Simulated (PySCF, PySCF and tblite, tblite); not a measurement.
# C8H12FN: conformers and averaged spectra

Which conformers does C8H12FN (`N#CC1(CF)CCCCC1`) populate, and what do their averaged NMR parameters look like?

Computed with tblite 0.8.0 (tight binding) and PySCF 2.14.0 (DFT, with response routines of our own); each step states its level. Atoms count from 0 throughout.

## (1) The molecule as given

22 atoms, charge 0, multiplicity 1; geometry from: MMFF94s geometry.

Bonds of the start (Å): C1–C2 1.49, C2–C3 1.55, C2–C5 1.54, C2–C9 1.54, C3–F4 1.37, C3–H10 1.09, C3–H11 1.11, C5–C6 1.53, C5–H12 1.11, C5–H13 1.09, C6–C7 1.53, C6–H14 1.10, C6–H15 1.08, C7–C8 1.52, C7–H16 1.10, C7–H17 1.09, C8–C9 1.54, C8–H18 1.09, C8–H19 1.10, C9–H20 1.10, C9–H21 1.10, N0–C1 1.16.

## (2) GFN2-xTB relaxation, conformer 1

The job: settings as JSON, then the geometry in Å.

```
{"job": {"xc": "GFN2-xTB", "basis": "xTB", "kind": "relax"}, "charge": 0, "multiplicity": 1}
N     -0.862200    -1.046700    -2.775900
C     -0.871200    -0.536700    -1.739100
C     -0.869000     0.101000    -0.394700
C     -2.287000     0.687400    -0.197900
F     -2.359800     1.288200     1.032800
C     -0.579500    -0.937800     0.698900
C      0.875600    -1.425100     0.679500
C      1.869100    -0.264200     0.748000
C      1.612700     0.742600    -0.363700
C      0.157300     1.245200    -0.346700
H     -2.542800     1.424900    -0.951800
H     -3.058500    -0.104100    -0.212000
H     -0.777500    -0.495700     1.698200
H     -1.239600    -1.803100     0.605100
H      1.040200    -2.088100     1.537400
H      1.055200    -2.019400    -0.209000
H      1.783700     0.231300     1.721700
H      2.885300    -0.657500     0.665000
H      1.837500     0.297100    -1.331200
H      2.293600     1.598200    -0.239100
H      0.012700     1.941100    -1.189600
H      0.013800     1.841000     0.563500
```

The run is started by

```bash
> OMP_NUM_THREADS=1 python ens_run.py task.json out
```

The driver reads the study from task.json and runs its stages one after another.

What it wrote:

```text
step      E/eV     max force
  0    -840.52624    1.699
  1    -840.54109    3.446
  2    -840.57013    0.941
  3    -840.58746    0.527
  4    -840.59705    0.317
  5    -840.60779    0.305
  6    -840.61021    0.153
  7    -840.61220    0.119
  8    -840.61425    0.224
  9    -840.61615    0.186
 10    -840.61747    0.088
 11    -840.61875    0.094
 12    -840.62045    0.218
 13    -840.62262    0.268
 14    -840.62480    0.207
 15    -840.62663    0.119
 16    -840.62827    0.137
 17    -840.62973    0.161
 18    -840.63072    0.103
 19    -840.63129    0.045
 20    -840.63166    0.058
 21    -840.63196    0.078
 22    -840.63218    0.051
 23    -840.63234    0.025
 24    -840.63234    0.025
 25    -840.63241    0.022
 26    -840.63251    0.132
 27    -840.63252    0.126
 28    -840.63262    0.026
 29    -840.63266    0.018
 30    -840.63281    0.075
 31    -840.63290    0.068
 32    -840.63297    0.030
 33    -840.63302    0.029
 34    -840.63310    0.058
 35    -840.63318    0.063
 36    -840.63326    0.038
 37    -840.63335    0.026
 38    -840.63346    0.060
 39    -840.63360    0.083
 40    -840.63373    0.067
 41    -840.63384    0.026
 42    -840.63393    0.039
 43    -840.63402    0.066
 44    -840.63411    0.058
 45    -840.63418    0.035
 46    -840.63422    0.022
 47    -840.63425    0.037
 48    -840.63427    0.035
 49    -840.63429    0.017
 50    -840.63431    0.008
 51    -840.63433    0.022
 52    -840.63435    0.027
 53    -840.63437    0.020
 54    -840.63439    0.012
 55    -840.63441    0.018
 56    -840.63442    0.016
 57    -840.63443    0.009
 58    -840.63444    0.005
 59    -840.63444    0.007
 60    -840.63445    0.007
 61    -840.63445    0.004
```

The energy fell by 0.108 eV, and the atoms moved 0.08 Å (root mean square).

**GFN2-xTB relaxation, conformer 2**

The job: settings as JSON, then the geometry in Å.

```
{"job": {"xc": "GFN2-xTB", "basis": "xTB", "kind": "relax"}, "charge": 0, "multiplicity": 1}
N     -1.308500     0.042400    -2.770600
C     -1.161500    -0.057700    -1.635100
C     -0.926300    -0.163600    -0.160700
C     -2.287600    -0.461600     0.486800
F     -2.718100    -1.705200     0.124200
C      0.064200    -1.290700     0.146200
C      1.500500    -0.962200    -0.290800
C      1.982400     0.369300     0.289800
C      1.027200     1.497700    -0.063000
C     -0.414700     1.189400     0.379300
H     -2.211900    -0.477000     1.586000
H     -3.063700     0.250500     0.213600
H      0.070400    -1.479000     1.240700
H     -0.237200    -2.228500    -0.332600
H      2.168100    -1.757800     0.044500
H      1.556700    -0.935300    -1.369400
H      2.062900     0.285800     1.379400
H      2.976400     0.587600    -0.096200
H      1.050400     1.689200    -1.138600
H      1.364800     2.425500     0.427600
H     -1.068900     2.019500     0.063400
H     -0.435800     1.181000     1.474400
```

What it wrote:

```text
step      E/eV     max force
  0    -840.47719    1.165
  1    -840.51986    1.203
  2    -840.51405    2.127
  3    -840.54193    0.458
  4    -840.55078    0.458
  5    -840.56073    0.351
  6    -840.56288    0.128
  7    -840.56488    0.172
  8    -840.56680    0.279
  9    -840.56872    0.220
 10    -840.57035    0.108
 11    -840.57208    0.131
 12    -840.57415    0.264
 13    -840.57649    0.283
 14    -840.57862    0.173
 15    -840.58032    0.089
 16    -840.58175    0.120
 17    -840.58300    0.149
 18    -840.58401    0.091
 19    -840.58473    0.062
 20    -840.58529    0.075
 21    -840.58581    0.093
 22    -840.58623    0.059
 23    -840.58652    0.037
 24    -840.58652    0.037
 25    -840.58663    0.032
 26    -840.58684    0.073
 27    -840.58680    0.175
 28    -840.58695    0.027
 29    -840.58702    0.026
 30    -840.58719    0.079
 31    -840.58729    0.065
 32    -840.58740    0.022
 33    -840.58751    0.041
 34    -840.58765    0.077
 35    -840.58781    0.079
 36    -840.58800    0.043
 37    -840.58820    0.041
 38    -840.58840    0.060
 39    -840.58858    0.071
 40    -840.58874    0.049
 41    -840.58890    0.031
 42    -840.58906    0.049
 43    -840.58921    0.054
 44    -840.58933    0.035
 45    -840.58944    0.025
 46    -840.58951    0.033
 47    -840.58956    0.037
 48    -840.58960    0.024
 49    -840.58963    0.012
 50    -840.58965    0.017
 51    -840.58967    0.018
 52    -840.58969    0.012
 53    -840.58971    0.012
 54    -840.58972    0.020
 55    -840.58974    0.018
 56    -840.58976    0.010
 57    -840.58977    0.009
 58    -840.58979    0.013
 59    -840.58979    0.013
 60    -840.58980    0.006
 61    -840.58981    0.004
```

Relaxing gained 0.113 eV and moved the atoms by 0.09 Å on average (rms).

## (3) GFN2-xTB relaxation, conformer 3

The job: settings as JSON, then the geometry in Å.

```
{"job": {"xc": "GFN2-xTB", "basis": "xTB", "kind": "relax"}, "charge": 0, "multiplicity": 1}
N      2.531500    -0.905500    -2.444600
C      1.824100    -0.534200    -1.597300
C      0.937200    -0.118200    -0.487100
C      1.791100     0.550300     0.588600
F      2.342500     1.689700     0.125100
C     -0.121400     0.875300    -1.054300
C     -1.226800     1.210200    -0.059600
C     -1.904000    -0.049200     0.466600
C     -0.904200    -1.042800     1.055600
C      0.210400    -1.368600     0.075100
H      1.213900     0.811500     1.484800
H      2.609900    -0.112000     0.916500
H      0.362800     1.807500    -1.365900
H     -0.575000     0.449500    -1.956200
H     -0.823200     1.788400     0.787200
H     -1.973500     1.851500    -0.528600
H     -2.654600     0.217700     1.222600
H     -2.453500    -0.542700    -0.360100
H     -1.429800    -1.960500     1.338700
H     -0.485600    -0.627100     1.986400
H     -0.219400    -1.940300    -0.754200
H      0.937300    -2.031200     0.559800
```

What it wrote:

```text
step      E/eV     max force
  0    -840.42071    2.771
  1    -840.33704    7.537
  2    -840.48818    0.761
  3    -840.49754    0.453
  4    -840.51218    0.424
  5    -840.51931    0.284
  6    -840.52241    0.105
  7    -840.52356    0.076
  8    -840.52445    0.089
  9    -840.52521    0.078
 10    -840.52575    0.049
 11    -840.52621    0.051
 12    -840.52672    0.066
 13    -840.52726    0.062
 14    -840.52774    0.047
 15    -840.52814    0.045
 16    -840.52853    0.053
 17    -840.52895    0.058
 18    -840.52935    0.043
 19    -840.52966    0.038
 20    -840.52966    0.038
 21    -840.52978    0.025
 22    -840.52998    0.065
 23    -840.52994    0.166
 24    -840.53006    0.025
 25    -840.53010    0.018
 26    -840.53020    0.053
 27    -840.53025    0.040
 28    -840.53031    0.016
 29    -840.53036    0.030
 30    -840.53041    0.040
 31    -840.53046    0.029
 32    -840.53051    0.017
 33    -840.53057    0.037
 34    -840.53064    0.058
 35    -840.53073    0.058
 36    -840.53082    0.034
 37    -840.53089    0.026
 38    -840.53097    0.049
 39    -840.53104    0.052
 40    -840.53110    0.031
 41    -840.53114    0.012
 42    -840.53117    0.017
 43    -840.53119    0.023
 44    -840.53121    0.017
 45    -840.53123    0.011
 46    -840.53126    0.021
 47    -840.53128    0.020
 48    -840.53131    0.014
 49    -840.53133    0.010
 50    -840.53135    0.016
 51    -840.53137    0.017
 52    -840.53138    0.010
 53    -840.53140    0.007
 54    -840.53141    0.010
 55    -840.53142    0.011
 56    -840.53143    0.006
 57    -840.53143    0.005
 58    -840.53144    0.005
 59    -840.53144    0.004
```

The energy fell by 0.111 eV, and the atoms moved 0.05 Å (root mean square).

GFN2-xTB relaxation, conformer 4:

The job: settings as JSON, then the geometry in Å.

```
{"job": {"xc": "GFN2-xTB", "basis": "xTB", "kind": "relax"}, "charge": 0, "multiplicity": 1}
N      2.649900     0.101600    -2.488900
C      1.894100     0.054400    -1.607800
C      0.973400    -0.026200    -0.446300
C      1.827300    -0.252600     0.792600
F      1.061700    -0.344500     1.926000
C      0.187000     1.313400    -0.360300
C     -0.999400     1.285700     0.593800
C     -1.935400     0.130000     0.292500
C     -1.205400    -1.214500     0.270200
C     -0.023500    -1.193000    -0.683300
H      2.395600    -1.194700     0.723500
H      2.542100     0.550600     0.957000
H      0.864000     2.128100    -0.053200
H     -0.179500     1.585600    -1.357300
H     -0.656500     1.221100     1.636100
H     -1.552800     2.229100     0.533000
H     -2.745100     0.098500     1.034900
H     -2.417500     0.288200    -0.686500
H     -1.907200    -1.998100    -0.030300
H     -0.874100    -1.466400     1.287300
H     -0.416300    -1.126500    -1.708400
H      0.507200    -2.150300    -0.625500
```

What it wrote:

```text
step      E/eV     max force
  0    -840.39933    2.443
  1    -840.35917    6.102
  2    -840.46096    0.694
  3    -840.47129    0.482
  4    -840.48692    0.330
  5    -840.49804    0.261
  6    -840.50323    0.188
  7    -840.50720    0.206
  8    -840.51051    0.172
  9    -840.51290    0.129
 10    -840.51416    0.069
 11    -840.51512    0.076
 12    -840.51619    0.089
 13    -840.51726    0.096
 14    -840.51811    0.071
 15    -840.51879    0.056
 16    -840.51947    0.063
 17    -840.52020    0.069
 18    -840.52085    0.062
 19    -840.52137    0.044
 20    -840.52181    0.047
 21    -840.52216    0.048
 22    -840.52239    0.034
 23    -840.52239    0.034
 24    -840.52247    0.060
 25    -840.52254    0.083
 26    -840.52266    0.025
 27    -840.52275    0.042
 28    -840.52285    0.046
 29    -840.52293    0.025
 30    -840.52300    0.020
 31    -840.52307    0.033
 32    -840.52315    0.041
 33    -840.52324    0.031
 34    -840.52333    0.024
 35    -840.52342    0.019
 36    -840.52350    0.028
 37    -840.52358    0.026
 38    -840.52366    0.020
 39    -840.52372    0.018
 40    -840.52377    0.018
 41    -840.52382    0.016
 42    -840.52386    0.013
 43    -840.52391    0.016
 44    -840.52394    0.020
 45    -840.52399    0.018
 46    -840.52404    0.017
 47    -840.52410    0.018
 48    -840.52415    0.014
 49    -840.52418    0.009
 50    -840.52419    0.008
 51    -840.52421    0.009
 52    -840.52422    0.015
 53    -840.52424    0.015
 54    -840.52426    0.009
 55    -840.52427    0.006
 56    -840.52427    0.006
 57    -840.52428    0.006
 58    -840.52428    0.005
 59    -840.52429    0.005
 60    -840.52429    0.005
 61    -840.52430    0.005
 62    -840.52430    0.005
 63    -840.52430    0.003
```

Gain 0.125 eV; displacement 0.06 Å root mean square.

## (4) Shieldings, conformer 1: B3LYP/pcSseg-1 in water

The job: settings as JSON, then the geometry in Å.

```
{"job": {"xc": "B3LYP", "basis": "pcSseg-1", "solvent": "water", "kind": "nmr", "pop": true}, "charge": 0, "multiplicity": 1}
N     -0.728951    -1.044069    -2.678822
C     -0.785806    -0.532927    -1.657938
C     -0.860310     0.114991    -0.365048
C     -2.288148     0.667519    -0.217623
F     -2.433031     1.298235     0.990703
C     -0.568711    -0.914573     0.741385
C      0.865024    -1.428263     0.651937
C      1.855993    -0.271494     0.734518
C      1.592228     0.728988    -0.386436
C      0.164827     1.261713    -0.306728
H     -2.508809     1.409401    -0.992604
H     -3.030501    -0.137236    -0.247814
H     -0.728300    -0.428384     1.706378
H     -1.270986    -1.748064     0.659204
H      1.045936    -2.135617     1.463381
H      1.002565    -1.958809    -0.293539
H      1.752869     0.228325     1.700786
H      2.876146    -0.651302     0.659528
H      1.744299     0.241497    -1.352659
H      2.292893     1.563175    -0.317100
H     -0.020607     1.959793    -1.127155
H      0.020968     1.796486     0.634795
```

What it wrote:

```text
coarse grid: 18280 points
cycle   1  E = -466.4448869876  dE =  1.220e+00  |g| = 6.895e-01  |ddm| = 4.225e+00
cycle   2  E = -466.2895616834  dE =  1.553e-01  |g| = 1.135e+00  |ddm| = 1.550e+00
cycle   3  E = -466.5332605623  dE = -2.437e-01  |g| = 2.162e-01  |ddm| = 1.011e+00
cycle   4  E = -466.5426147024  dE = -9.354e-03  |g| = 7.526e-02  |ddm| = 1.970e-01
cycle   5  E = -466.5437423365  dE = -1.128e-03  |g| = 1.479e-02  |ddm| = 6.485e-02
cycle   6  E = -466.5437794972  dE = -3.716e-05  |g| = 5.754e-03  |ddm| = 1.603e-02
cycle   7  E = -466.5437857700  dE = -6.273e-06  |g| = 9.991e-04  |ddm| = 5.221e-03
final grid: 176728 points
cycle   8  E = -466.6310018711  dE = -7.917e-05  |g| = 9.353e-03  |ddm| = 5.071e-02
cycle   9  E = -466.6309860285  dE =  1.584e-05  |g| = 1.283e-02  |ddm| = 1.889e-02
cycle  10  E = -466.6310218703  dE = -3.584e-05  |g| = 1.279e-03  |ddm| = 1.128e-02
cycle  11  E = -466.6310220822  dE = -2.119e-07  |g| = 6.653e-04  |ddm| = 1.410e-03
cycle  12  E = -466.6310221656  dE = -8.344e-08  |g| = 1.882e-04  |ddm| = 5.187e-04
cycle  13  E = -466.6310221725  dE = -6.818e-09  |g| = 5.189e-05  |ddm| = 1.617e-04
cycle  14  E = -466.6310221729  dE = -4.742e-10  |g| = 1.133e-05  |ddm| = 5.470e-05
converged SCF energy = -466.6310221729

GIAO shielding tensors (ppm)
atom      isotropic    diamagn.    paramagn.     s11        s22        s33       span
  0 N      -20.166     345.174    -365.340   -186.526   -164.442    290.471    476.998
  1 C       52.722     261.772    -209.050    -71.863    -63.698    293.728    365.591
  2 C      141.078     249.654    -108.576    128.075    131.222    163.938     35.862
  3 C       88.910     236.899    -147.990     60.309     76.224    130.196     69.888
  4 F      432.130     475.372     -43.242    403.871    419.035    473.484     69.613
  5 C      145.956     246.387    -100.431    136.987    148.484    152.397     15.410
  6 C      153.195     247.413     -94.218    148.140    152.099    159.347     11.207
  7 C      151.464     247.367     -95.902    147.306    150.998    156.089      8.783
  8 C      153.173     247.396     -94.223    148.120    152.062    159.338     11.218
  9 C      145.960     246.394    -100.435    136.961    148.498    152.420     15.459
 10 H       26.883      27.679      -0.796     22.354     27.864     30.430      8.076
 11 H       26.883      27.680      -0.797     22.354     27.866     30.430      8.076
 12 H       29.925      31.666      -1.740     25.600     29.616     34.560      8.960
 13 H       29.876      31.146      -1.270     25.362     28.367     35.899     10.537
 14 H       29.886      29.242       0.644     24.794     27.700     37.163     12.368
 15 H       30.044      31.943      -1.899     26.681     28.784     34.667      7.986
 16 H       30.585      30.678      -0.093     27.131     28.155     36.469      9.338
 17 H       30.001      28.901       1.101     25.322     27.675     37.006     11.684
 18 H       30.044      31.938      -1.895     26.682     28.783     34.666      7.985
 19 H       29.884      29.236       0.648     24.792     27.701     37.160     12.367
 20 H       29.874      31.143      -1.269     25.362     28.364     35.897     10.536
 21 H       29.922      31.662      -1.740     25.595     29.614     34.557      8.963
```

Wall time 57 s (1 thread of Intel Xeon at 2.60GHz, shared host); peak memory 1.2 GiB.

This run: HOMO -8.38 eV, LUMO 0.34 eV; dipole 3.12 D.

## (5) Shieldings, conformer 2: B3LYP/pcSseg-1 in water

The job: settings as JSON, then the geometry in Å.

```
{"job": {"xc": "B3LYP", "basis": "pcSseg-1", "solvent": "water", "kind": "nmr", "pop": false}, "charge": 0, "multiplicity": 1}
N     -1.147179     0.054251    -2.705265
C     -1.039938    -0.045953    -1.572061
C     -0.910535    -0.157837    -0.131916
C     -2.296836    -0.464915     0.457621
F     -2.753566    -1.687233     0.042892
C      0.081005    -1.284447     0.206140
C      1.478250    -0.956589    -0.310966
C      1.967445     0.367141     0.269254
C      0.999821     1.491705    -0.087793
C     -0.401985     1.180941     0.430922
H     -2.246512    -0.501538     1.551582
H     -3.037592     0.277550     0.141050
H      0.109143    -1.403427     1.292494
H     -0.273280    -2.221331    -0.228518
H      2.162961    -1.761260    -0.037106
H      1.457247    -0.890211    -1.401179
H      2.044457     0.283365     1.356369
H      2.960135     0.598141    -0.119969
H      0.966106     1.611158    -1.173072
H      1.343674     2.433726     0.343541
H     -1.090668     1.982703     0.153425
H     -0.382565     1.113445     1.521708
```

What it wrote:

```text
coarse grid: 18280 points
cycle   1  E = -466.4460555007  dE =  1.220e+00  |g| = 6.917e-01  |ddm| = 4.232e+00
cycle   2  E = -466.2930427039  dE =  1.530e-01  |g| = 1.131e+00  |ddm| = 1.495e+00
cycle   3  E = -466.5341187970  dE = -2.411e-01  |g| = 2.199e-01  |ddm| = 9.670e-01
cycle   4  E = -466.5438943228  dE = -9.776e-03  |g| = 7.272e-02  |ddm| = 1.986e-01
cycle   5  E = -466.5449346424  dE = -1.040e-03  |g| = 1.447e-02  |ddm| = 6.221e-02
cycle   6  E = -466.5449707159  dE = -3.607e-05  |g| = 5.629e-03  |ddm| = 1.544e-02
cycle   7  E = -466.5449768511  dE = -6.135e-06  |g| = 1.023e-03  |ddm| = 5.242e-03
final grid: 176728 points
cycle   8  E = -466.6314894638  dE = -7.290e-05  |g| = 9.340e-03  |ddm| = 4.255e-02
cycle   9  E = -466.6314729780  dE =  1.649e-05  |g| = 1.296e-02  |ddm| = 1.907e-02
cycle  10  E = -466.6315092680  dE = -3.629e-05  |g| = 1.426e-03  |ddm| = 1.164e-02
cycle  11  E = -466.6315095561  dE = -2.881e-07  |g| = 6.890e-04  |ddm| = 1.492e-03
cycle  12  E = -466.6315096471  dE = -9.099e-08  |g| = 1.872e-04  |ddm| = 5.338e-04
cycle  13  E = -466.6315096537  dE = -6.623e-09  |g| = 5.121e-05  |ddm| = 1.682e-04
cycle  14  E = -466.6315096542  dE = -4.596e-10  |g| = 1.161e-05  |ddm| = 5.197e-05
converged SCF energy = -466.6315096542

GIAO shielding tensors (ppm)
atom      isotropic    diamagn.    paramagn.     s11        s22        s33       span
  0 N      -17.741     345.491    -363.231   -181.791   -163.262    291.831    473.622
  1 C       50.351     262.093    -211.742    -72.464    -68.264    291.782    364.246
  2 C      140.058     250.019    -109.961    128.746    137.362    154.068     25.322
  3 C       86.482     239.156    -152.674     53.026     73.761    132.659     79.633
  4 F      425.100     472.931     -47.831    388.757    419.857    466.685     77.928
  5 C      145.313     246.369    -101.056    132.186    147.170    156.584     24.399
  6 C      153.535     247.424     -93.889    148.295    154.692    157.619      9.324
  7 C      150.775     247.432     -96.657    147.247    150.953    154.126      6.879
  8 C      153.955     247.483     -93.528    148.382    154.240    159.243     10.862
  9 C      147.221     246.585     -99.364    140.038    145.539    156.085     16.047
 10 H       27.073      28.565      -1.492     22.479     28.629     30.111      7.632
 11 H       26.701      28.003      -1.302     22.458     28.018     29.629      7.171
 12 H       30.289      31.861      -1.572     26.276     28.837     35.753      9.476
 13 H       29.476      30.951      -1.476     24.495     29.390     34.543     10.048
 14 H       29.893      29.247       0.646     24.808     27.777     37.093     12.285
 15 H       30.123      31.934      -1.811     26.719     28.896     34.752      8.033
 16 H       30.511      30.694      -0.183     26.923     28.139     36.470      9.547
 17 H       29.963      28.939       1.024     25.298     27.640     36.951     11.652
 18 H       30.050      32.008      -1.958     26.522     28.920     34.708      8.186
 19 H       29.941      29.231       0.710     24.868     27.735     37.221     12.353
 20 H       30.032      30.942      -0.910     25.409     28.836     35.851     10.442
 21 H       30.492      31.773      -1.281     26.514     29.036     35.926      9.412
```

Run time: 55 s. Hardware: 1 thread of Intel Xeon at 2.60GHz, shared host; peak memory 1.2 GiB.

In short: HOMO -8.41 eV, LUMO 0.50 eV; dipole 6.13 D.

(Continued in part 2 of 2.)
